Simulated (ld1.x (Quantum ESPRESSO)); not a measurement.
**A TM potential for molybdenum, from input to tests**

Task: generate the file, and judge it by its errors in other configurations, its logarithmic derivatives, its ghosts and its cutoff.

Program: ld1.x (Quantum ESPRESSO) 7.5. Reference atom: revPBE, scalar-relativistic, spherical and spin-unpolarised. All values are calculated.

## (1) Starting point

The settings as typed:

```json
{"element": "molybdenum (Mo, Z = 42)", "type": "norm-conserving Troullier–Martins (Kleinman–Bylander form)", "frozen core": "[Ar] 3d10 4s2", "valence charge": "12", "reference configuration": "4p6 4d5 5s1 5p0", "partial waves": "5s (bound): rc 2.60 bohr; 4p (bound): rc 1.70 bohr; 4d (bound): rc 2.55 bohr", "local potential": "the d channel", "core correction": "Bessel-smoothed model core inside 1.50 bohr"}
```

The nodes and maxima of the atom's own shells, from an earlier all-electron run, set the scale for the radii.

All-electron outer shells of the reference configuration (revPBE, scalar-relativistic, ld1.x):

```tsv
shell	level (eV)	outermost node (bohr)	outermost maximum (bohr)
3d	-220.90	–	0.32
4s	-64.29	0.51	0.99
4p	-38.44	0.52	1.08
5s	-4.00	1.34	2.97
4d	-3.70	0.53	1.38
5p	-1.01	1.55	4.16
```

## (2) Generating the potential

File Mo.in:

```
 &input
   title='Mo', zed=42., rel=1, dft='REVPBE', iswitch=3,
   config='[Kr] 4d5 5s1 5p0',
   nld=3, rlderiv=2.85, eminld=-5.0, emaxld=5.0, deld=0.02
 /
 &inputp
   pseudotype=2, tm=.true., lloc=2,
   nlcc=.true., new_core_ps=.true., rcore=1.50,
   file_pseudopw='Mo.UPF', file_wfcaegen='ae.wfc', file_wfcncgen='nc.wfc', file_beta='beta', file_chi='chi'
 /
3
5S  1  0   1.00   0.00  2.60  2.60  0.0
4P  2  1   6.00   0.00  1.70  1.70  0.0
4D  3  2   5.00   0.00  2.55  2.55  0.0
 &test
   configts(1)='4p6 4d5 5s1 5p0'
 /
```

Started as:

```sh
ld1.x < Mo.in > Mo.out
```

What the program wrote to Mo.out (without the banner and most projector matrices):

```text
     Program LD1 v.7.5
     --------------------------- All-electron run ----------------------------

     Mo
     scalar relativistic calculation

     atomic number is 42.00
     dft =REVPBE   lsd =0 sic =0 latt =0  beta=0.20 tr2=1.0E-14
     Exchange-correlation= REVPBE
                           (   1   4   4   4   0   0   0)
     mesh =1229 r(mesh) = 100.71859 a.u. xmin = -7.00 dx = 0.01250
     1 Ry =  13.60569312 eV, c = 137.03599908

     n l     nl                  e(Ry)          e(Ha)          e(eV)
     1 0     1S 1( 2.00)     -1457.0080      -728.5040    -19823.6031
     2 0     2S 1( 2.00)      -205.7771      -102.8885     -2799.7399
     2 1     2P 1( 6.00)      -183.9364       -91.9682     -2502.5818
     3 0     3S 1( 2.00)       -35.0279       -17.5139      -476.5788
     3 1     3P 1( 6.00)       -27.8709       -13.9354      -379.2024
     4 0     4S 1( 2.00)        -4.7253        -2.3626       -64.2905
     4 1     4P 1( 6.00)        -2.8252        -1.4126       -38.4385
     3 2     3D 1(10.00)       -16.2355        -8.1178      -220.8957
     4 2     4D 1( 5.00)        -0.2718        -0.1359        -3.6987
     5 0     5S 1( 1.00)        -0.2940        -0.1470        -4.0005
     5 1     5P 1( 0.00)        -0.0740        -0.0370        -1.0075

     final scf error:  8.4E-15 reached in  27 iterations

     Etot =   -8097.644106 Ry,   -4048.822053 Ha, -110174.060732 eV

     Ekin =    8349.414560 Ry,    4174.707280 Ha,  113599.572257 eV
     Encl =  -19515.039998 Ry,   -9757.519999 Ha, -265515.645501 eV
     Eh   =    3315.314407 Ry,    1657.657203 Ha,   45107.150426 eV
     Exc  =    -247.333075 Ry,    -123.666537 Ha,   -3365.137914 eV

     normalization and overlap integrals

     s(1S/1S) =  1.000000  <r> =   0.0352  <r2> =    0.0017  r(max) =   0.0229
     s(2S/2S) =  1.000000  <r> =   0.1537  <r2> =    0.0278  r(max) =   0.1303
     s(2P/2P) =  1.000000  <r> =   0.1340  <r2> =    0.0219  r(max) =   0.1041
     s(3S/3S) =  1.000000  <r> =   0.4288  <r2> =    0.2106  r(max) =   0.3819
     s(3P/3P) =  1.000000  <r> =   0.4305  <r2> =    0.2157  r(max) =   0.3771
     s(4S/4S) =  1.000000  <r> =   1.1081  <r2> =    1.3924  r(max) =   0.9874
     s(4P/4P) =  1.000000  <r> =   1.2382  <r2> =    1.7603  r(max) =   1.0777
     s(3D/3D) =  1.000000  <r> =   0.4152  <r2> =    0.2073  r(max) =   0.3246
     s(4D/4D) =  1.000000  <r> =   1.9968  <r2> =    5.0635  r(max) =   1.3838
     s(5S/5S) =  1.000000  <r> =   3.6101  <r2> =   15.0745  r(max) =   2.9663
     s(5P/5P) =  1.000000  <r> =   5.5681  <r2> =   36.9991  r(max) =   4.1572

     ------------------------ End of All-electron run ------------------------

     --------------------- Generating NC pseudopotential ---------------------

      Generating local pot.: lloc=2, matching radius rcloc =   2.5500

      Computing core charge for nlcc:

       r > 1.51 : true rho core
      Core charge pseudized with two Bessel functions
      Integrated core pseudo-charge :   3.25

      Wfc   5S  rcut= 2.618  Using Troullier-Martins method

      Wfc   4P  rcut= 1.711  Using Troullier-Martins method

     ------------------- End of pseudopotential generation -------------------

     [... the all-electron block is printed once more ...]


     Computing logarithmic derivative in   2.83942
     Computing logarithmic derivative in   2.83942
     Computing the partial wave expansion
     R is outside the sphere for l=    0 j= 0.00
     R is outside the sphere for l=    1 j= 0.00
       no projector for channel:   2

     ---------------------- Testing the pseudopotential ----------------------

     Mo
     scalar relativistic calculation

     atomic number is 42.00   valence charge is 12.00
     dft =REVPBE   lsd =0 sic =0 latt =0  beta=0.20 tr2=1.0E-14
     mesh =1229 r(mesh) = 100.71859 xmin = -7.00 dx = 0.01250

     n l     nl             e AE (Ry)        e PS (Ry)    De AE-PS (Ry)
     2 1     4P   1( 6.00)       -2.82518       -2.82519        0.00001
     3 2     4D   1( 5.00)       -0.27185       -0.27185        0.00000
     1 0     5S   1( 1.00)       -0.29403       -0.29403        0.00000
     3 1     5P   1( 0.00)       -0.07405       -0.07236       -0.00168

     eps = 8.6E-16  iter = 14

     Etot =   -8097.644106 Ry,   -4048.822053 Ha, -110174.060732 eV
     Etotps =   -97.332801 Ry,     -48.666400 Ha,   -1324.280215 eV

     Ekin =      39.313071 Ry,      19.656535 Ha,     534.881574 eV
     Encl =    -199.694730 Ry,     -99.847365 Ha,   -2716.985216 eV
     Ehrt =      77.609705 Ry,      38.804853 Ha,    1055.933831 eV
     Ecxc =     -17.767372 Ry,      -8.883686 Ha,    -241.737414 eV
     (Ecc =      -3.740901 Ry,      -1.870451 Ha,     -50.897553 eV)
     Epseu=       3.206526 Ry,       1.603263 Ha,      43.627009 eV

     ---------------------- End of pseudopotential test ----------------------
```

Wall time 2.5 s (1 thread, shared host). (Generation and the later configuration tests together.)

Partial waves on a coarse radial grid (AE all-electron, PS pseudo):

```
r (bohr)    5s AE   5s PS
   0.130  -0.0880  0.0104
   0.260   0.1353  0.0213
   0.390   0.1288  0.0331
   0.520  -0.0279  0.0463
   0.650  -0.1756  0.0614
   0.780  -0.2538  0.0791
   0.910  -0.2601  0.0999
   1.040  -0.2121  0.1245
   1.170  -0.1308  0.1533
   1.300  -0.0337  0.1869
   1.430   0.0669  0.2251
   1.560   0.1630  0.2676
   1.690   0.2504  0.3133
   1.820   0.3269  0.3607
   1.950   0.3919  0.4076
   2.080   0.4458  0.4517
   2.210   0.4892  0.4908
   2.340   0.5231  0.5234
   2.470   0.5485  0.5485
   2.600   0.5665  0.5665
   2.730   0.5779  0.5779
   2.860   0.5837  0.5837
   2.990   0.5847  0.5847
   3.120   0.5815  0.5815
   3.250   0.5749  0.5749
   3.380   0.5653  0.5653
```

## (3) Transferability test

File Mo.test.in:

```
 &input
   title='Mo', zed=42., rel=1, dft='REVPBE', iswitch=2,
   config='[Kr] 4d5 5s1 5p0'
 /
 &test
   file_pseudo='Mo.UPF', nconf=8,
   configts(1)='4p6 4d5 5s1 5p0',
   configts(2)='4p6 4d5 5s0 5p0',
   configts(3)='4p6 4d4 5s0 5p0',
   configts(4)='4p6 4d3 5s0 5p0',
   configts(5)='4p6 4d4 5s2 5p0',
   configts(6)='4p6 4d2 5s0 5p0',
   configts(7)='4p5 4d5 5s1 5p0',
   configts(8)='4p6 4d4 5s1 5p1'
 /
```

Started as:

```sh
ld1.x < Mo.test.in > Mo.test.out
```

Mo.test.out, the pseudopotential blocks, each with the warnings that came before it:

```text
     ---------------------- Testing the pseudopotential ----------------------

     Mo
     scalar relativistic calculation

     atomic number is 42.00   valence charge is 12.00
     dft =REVPBE   lsd =0 sic =0 latt =0  beta=0.20 tr2=1.0E-14
     mesh =1229 r(mesh) = 100.71859 xmin = -7.00 dx = 0.01250

     n l     nl             e AE (Ry)        e PS (Ry)    De AE-PS (Ry)
     2 1     4P   1( 6.00)       -2.82518       -2.82519        0.00001
     3 2     4D   1( 5.00)       -0.27185       -0.27185        0.00000
     1 0     5S   1( 1.00)       -0.29403       -0.29403        0.00000
     3 1     5P   1( 0.00)       -0.07405       -0.07236       -0.00168

     eps = 8.8E-16  iter = 14

     Etot =   -8097.644106 Ry,   -4048.822053 Ha, -110174.060732 eV
     Etotps =   -97.332801 Ry,     -48.666400 Ha,   -1324.280215 eV

     Ekin =      39.313071 Ry,      19.656535 Ha,     534.881574 eV
     Encl =    -199.694730 Ry,     -99.847365 Ha,   -2716.985216 eV
     Ehrt =      77.609705 Ry,      38.804853 Ha,    1055.933831 eV
     Ecxc =     -17.767372 Ry,      -8.883686 Ha,    -241.737414 eV
     (Ecc =      -3.740901 Ry,      -1.870451 Ha,     -50.897553 eV)
     Epseu=       3.206526 Ry,       1.603263 Ha,      43.627009 eV

     ---------------------- End of pseudopotential test ----------------------

     Warning: n=2, l=1 expected 0 nodes, found 1
     ---------------------- Testing the pseudopotential ----------------------

     Mo
     [...]
     n l     nl             e AE (Ry)        e PS (Ry)    De AE-PS (Ry)
     2 1     4P   1( 6.00)       -3.32291       -3.31902       -0.00388
     3 2     4D   1( 5.00)       -0.75892       -0.75854       -0.00037
     1 0     5S   1( 0.00)       -0.71191       -0.71362        0.00171
     3 1     5P   1( 0.00)       -0.42922       -0.42654       -0.00268

     eps = 4.7E-15  iter = 12

     Etot =   -8097.146313 Ry,   -4048.573156 Ha, -110167.287903 eV
     Etotps =   -96.834203 Ry,     -48.417101 Ha,   -1317.496447 eV
     dEtot_ae =       0.497794 Ry
     dEtot_ps =       0.498598 Ry,   Delta E=      -0.000804 Ry

     [...]
     ---------------------- End of pseudopotential test ----------------------

     ---------------------- Testing the pseudopotential ----------------------

     Mo
     [...]
     n l     nl             e AE (Ry)        e PS (Ry)    De AE-PS (Ry)
     2 1     4P   1( 6.00)       -4.16645       -4.16560       -0.00085
     3 2     4D   1( 4.00)       -1.52472       -1.52532        0.00060
     1 0     5S   1( 0.00)       -1.29002       -1.29195        0.00193
     3 1     5P   1( 0.00)       -0.92752       -0.92543       -0.00209

     eps = 4.7E-15  iter = 12

     Etot =   -8096.016216 Ry,   -4048.008108 Ha, -110151.912157 eV
     Etotps =   -95.703936 Ry,     -47.851968 Ha,   -1302.118379 eV
     dEtot_ae =       1.627890 Ry
     dEtot_ps =       1.628865 Ry,   Delta E=      -0.000975 Ry

     [...]
     ---------------------- End of pseudopotential test ----------------------

     Warning: n=1, l=0 expected 0 nodes, found 1
     ---------------------- Testing the pseudopotential ----------------------

     Mo
     [...]
     n l     nl             e AE (Ry)        e PS (Ry)    De AE-PS (Ry)
     2 1     4P   1( 6.00)       -5.14310       -5.14392        0.00081
     3 2     4D   1( 3.00)       -2.41336       -2.41212       -0.00124
     1 0     5S   1( 0.00)       -1.95207       -1.95207        0.00000
     3 1     5P   1( 0.00)       -1.51570       -1.51798        0.00228

     eps = 8.1E-15  iter = 11

     Etot =   -8094.056163 Ry,   -4047.028081 Ha, -110125.244274 eV
     Etotps =   -93.743744 Ry,     -46.871872 Ha,   -1275.448618 eV
     dEtot_ae =       3.587943 Ry
     dEtot_ps =       3.589056 Ry,   Delta E=      -0.001113 Ry

     [...]
     ---------------------- End of pseudopotential test ----------------------

     ---------------------- Testing the pseudopotential ----------------------

     Mo
     [...]
     n l     nl             e AE (Ry)        e PS (Ry)    De AE-PS (Ry)
     2 1     4P   1( 6.00)       -3.01845       -3.02733        0.00888  !
     3 2     4D   1( 4.00)       -0.41280       -0.41573        0.00294
     1 0     5S   1( 2.00)       -0.35409       -0.35262       -0.00147
     3 1     5P   1( 0.00)       -0.10293       -0.10130       -0.00163

     eps = 7.6E-15  iter = 17

     Etot =   -8097.627388 Ry,   -4048.813694 Ha, -110173.833267 eV
     Etotps =   -97.314208 Ry,     -48.657104 Ha,   -1324.027247 eV
     dEtot_ae =       0.016718 Ry
     dEtot_ps =       0.018593 Ry,   Delta E=      -0.001874 Ry

     [...]
     ---------------------- End of pseudopotential test ----------------------

     ---------------------- Testing the pseudopotential ----------------------

     Mo
     [...]
     n l     nl             e AE (Ry)        e PS (Ry)    De AE-PS (Ry)
     2 1     4P   1( 6.00)       -6.22066       -6.21853       -0.00213
     3 2     4D   1( 2.00)       -3.39901       -3.38924       -0.00977  !
     1 0     5S   1( 0.00)       -2.68290       -3.21711        0.53420  !
     3 1     5P   1( 0.00)       -2.17733       -2.18878        0.01145  !

     eps = 4.9E-15  iter =  9

     Etot =   -8091.157449 Ry,   -4045.578725 Ha, -110085.805267 eV
     Etotps =   -90.849676 Ry,     -45.424838 Ha,   -1236.072817 eV
     dEtot_ae =       6.486657 Ry
     dEtot_ps =       6.483124 Ry,   Delta E=       0.003533 Ry

     [...]
     ---------------------- End of pseudopotential test ----------------------

     ---------------------- Testing the pseudopotential ----------------------

     Mo
     [...]
     n l     nl             e AE (Ry)        e PS (Ry)    De AE-PS (Ry)
     2 1     4P   1( 5.00)       -3.66872       -3.69307        0.02435  !
     3 2     4D   1( 5.00)       -1.00657       -1.01154        0.00497
     1 0     5S   1( 1.00)       -0.81476       -0.80983       -0.00493
     3 1     5P   1( 0.00)       -0.49444       -0.49377       -0.00066

     eps = 1.9E-15  iter = 15

     Etot =   -8094.416272 Ry,   -4047.208136 Ha, -110130.143813 eV
     Etotps =   -94.091908 Ry,     -47.045954 Ha,   -1280.185631 eV
     dEtot_ae =       3.227834 Ry
     dEtot_ps =       3.240892 Ry,   Delta E=      -0.013058 Ry

     [...]
     ---------------------- End of pseudopotential test ----------------------

     ---------------------- Testing the pseudopotential ----------------------

     Mo
     [...]
     n l     nl             e AE (Ry)        e PS (Ry)    De AE-PS (Ry)
     2 1     4P   1( 6.00)       -3.12093       -3.12448        0.00355
     3 2     4D   1( 4.00)       -0.50628       -0.50845        0.00217
     1 0     5S   1( 1.00)       -0.41620       -0.41624        0.00004
     3 1     5P   1( 1.00)       -0.15023       -0.14892       -0.00131

     eps = 4.8E-15  iter = 20

     Etot =   -8097.368447 Ry,   -4048.684224 Ha, -110170.310197 eV
     Etotps =   -97.054480 Ry,     -48.527240 Ha,   -1320.493470 eV
     dEtot_ae =       0.275659 Ry
     dEtot_ps =       0.278321 Ry,   Delta E=      -0.002661 Ry

     [...]
     ---------------------- End of pseudopotential test ----------------------
```

Energies count from the reference configuration 4p6 4d5 5s1 5p0; the error is all-electron less pseudo. A star marks tests that logged a warning.

```tsv
valence configuration	charge	ΔE all-electron (eV)	error AE − PS (meV)
4p6 4d5 5s0 5p0 *	+1	6.773	-11
4p6 4d4 5s0 5p0	+2	22.149	-13
4p6 4d3 5s0 5p0 *	+3	48.816	-15
4p6 4d4 5s2 5p0	0	0.227	-25
4p6 4d2 5s0 5p0	+4	88.255	+48
4p5 4d5 5s1 5p0	+1	43.917	-178
4p6 4d4 5s1 5p1	0	3.751	-36
```

## (4) Logarithmic derivatives

Taken from the files of the generation run. The phase is arctan(r·u′/u) with u = r·R, unwrapped, with energies in Ry. A pole is an energy at which the radial function vanishes at the test radius. The pseudo phase is shifted by a multiple of π to meet the all-electron one at the reference energy. Levels narrower than the energy grid can be missing from the poles. The last column is the largest difference on the grid between −1 and +1 Ry.

| channel | radius (bohr) | reference (Ry) | poles AE | poles PS | window around the reference with phases within 0.05 rad (Ry) | largest difference near zero (rad) |
| --- | --- | --- | --- | --- | --- | --- |
| s | 2.84 | -0.29 | -4.71, 1.92 | -3.62, 1.70 | -3.6 to 2.3 | 0.015 |
| p | 2.84 | -2.83 | -2.77, 3.02 | -2.77, 2.80 | below 4.1 | 0.025 |
| d | 2.84 | -0.27 | 0.10 | 0.11 | below 1.4 | 0.020 |

Phases (rad) along the scan:

```
E (Ry)    p AE    p PS    d AE    d PS
 -5.00   1.401   1.401   1.413   1.413
 -4.48   1.388   1.389   1.404   1.404
 -3.96   1.371   1.371   1.393   1.393
 -3.44   1.339   1.340   1.379   1.380
 -2.92   0.955   0.958   1.362   1.363
 -2.40  -1.761  -1.760   1.338   1.339
 -1.88  -1.816  -1.814   1.303   1.304
 -1.36  -1.871  -1.868   1.239   1.241
 -0.84  -1.952  -1.947   1.065   1.069
 -0.32  -2.111  -2.100  -0.724  -0.724
  0.20  -2.540  -2.517  -1.623  -1.619
  0.72  -3.662  -3.655  -1.791  -1.778
  1.24  -4.310  -4.323  -1.951  -1.918
  1.76  -4.525  -4.541  -2.286  -2.171
  2.28  -4.627  -4.645  -3.346  -2.928
  2.80  -4.691  -4.712  -4.214  -4.016
  3.32  -4.739  -4.767  -4.473  -4.391
  3.84  -4.782  -4.822  -4.585  -4.537
  4.36  -4.827  -4.893  -4.651  -4.615
  4.88  -4.883  -5.014  -4.698  -4.666
```

## (5) Plane-wave convergence, by spherical Bessel functions

A separate test, outside the generator: the pseudo-atom's Hamiltonian at the reference potential is diagonalised in spherical Bessel functions j_l(qr) that vanish at 20 bohr, with q² up to the cutoff.

All-electron valence levels (Ry): 5s -0.2940, 4p -2.8252, 5p -0.0741, 4d -0.2718. The lowest levels of each channel (Ry) by cutoff; the last column sums, over occupied levels, occupation times the distance from the level at 400 Ry. A positive value at high cutoff is not a bound level.

```
cutoff (Ry)     s #1     s #2     p #1     p #2     d #1  Σ f·Δε (mRy)
          8  -2.0913  -0.2914  -2.2183  -0.0465   0.0094        5050.3
         12  -3.1633  -0.2936  -2.6446  -0.0608  -0.0958        1963.9
         15  -3.4180  -0.2939  -2.7734  -0.0673  -0.1590         875.0
         21  -3.6130  -0.2940  -2.8185  -0.0713  -0.2522         138.4
         25  -3.6221  -0.2940  -2.8215  -0.0721  -0.2646          58.4
         35  -3.6238  -0.2940  -2.8230  -0.0722  -0.2717          13.8
         40  -3.6242  -0.2940  -2.8239  -0.0722  -0.2718           7.9
         50  -3.6246  -0.2940  -2.8250  -0.0723  -0.2718           1.1
         55  -3.6247  -0.2940  -2.8251  -0.0723  -0.2718           0.6
         70  -3.6248  -0.2940  -2.8251  -0.0723  -0.2718           0.3
        400  -3.6248  -0.2940  -2.8252  -0.0723  -0.2718           0.0
```

The sum stays within 10 mRy from 40 Ry and within 1 mRy from 55 Ry. The sum leaves out empty levels, which can need more. Ghost test: ghost state, bound below the all-electron valence or empty levels of the same l: s at -49.3 eV.

## (6) Outcome

| quantity | value |
| --- | --- |
| cutoffs for 10 and 1 mRy, occupied levels | 40 Ry and 55 Ry |
| bound ghosts | s at -49.32 eV |
| largest test error (AE − PS) | -178 meV, for 4p5 4d5 5s1 5p0 |
| largest phase difference near zero energy, channels read | 0.025 rad |

What this shows: A bound ghost (s) makes it unfit for use: electrons can fall into a state that the atom doesn't have. The worst unpolarised test, 4p5 4d5 5s1 5p0, is off by 178 meV on 43.9 eV; by total energies transferability rates as poor. By its cutoff, 40 Ry for the looser tolerance, it is of middling hardness. The slowest occupied level is 4p: taken alone it needs 45 Ry to come within 1 mRy, against 35 Ry for 4d. Near zero energy the phases of the channels with partial waves agree within 0.025 rad.
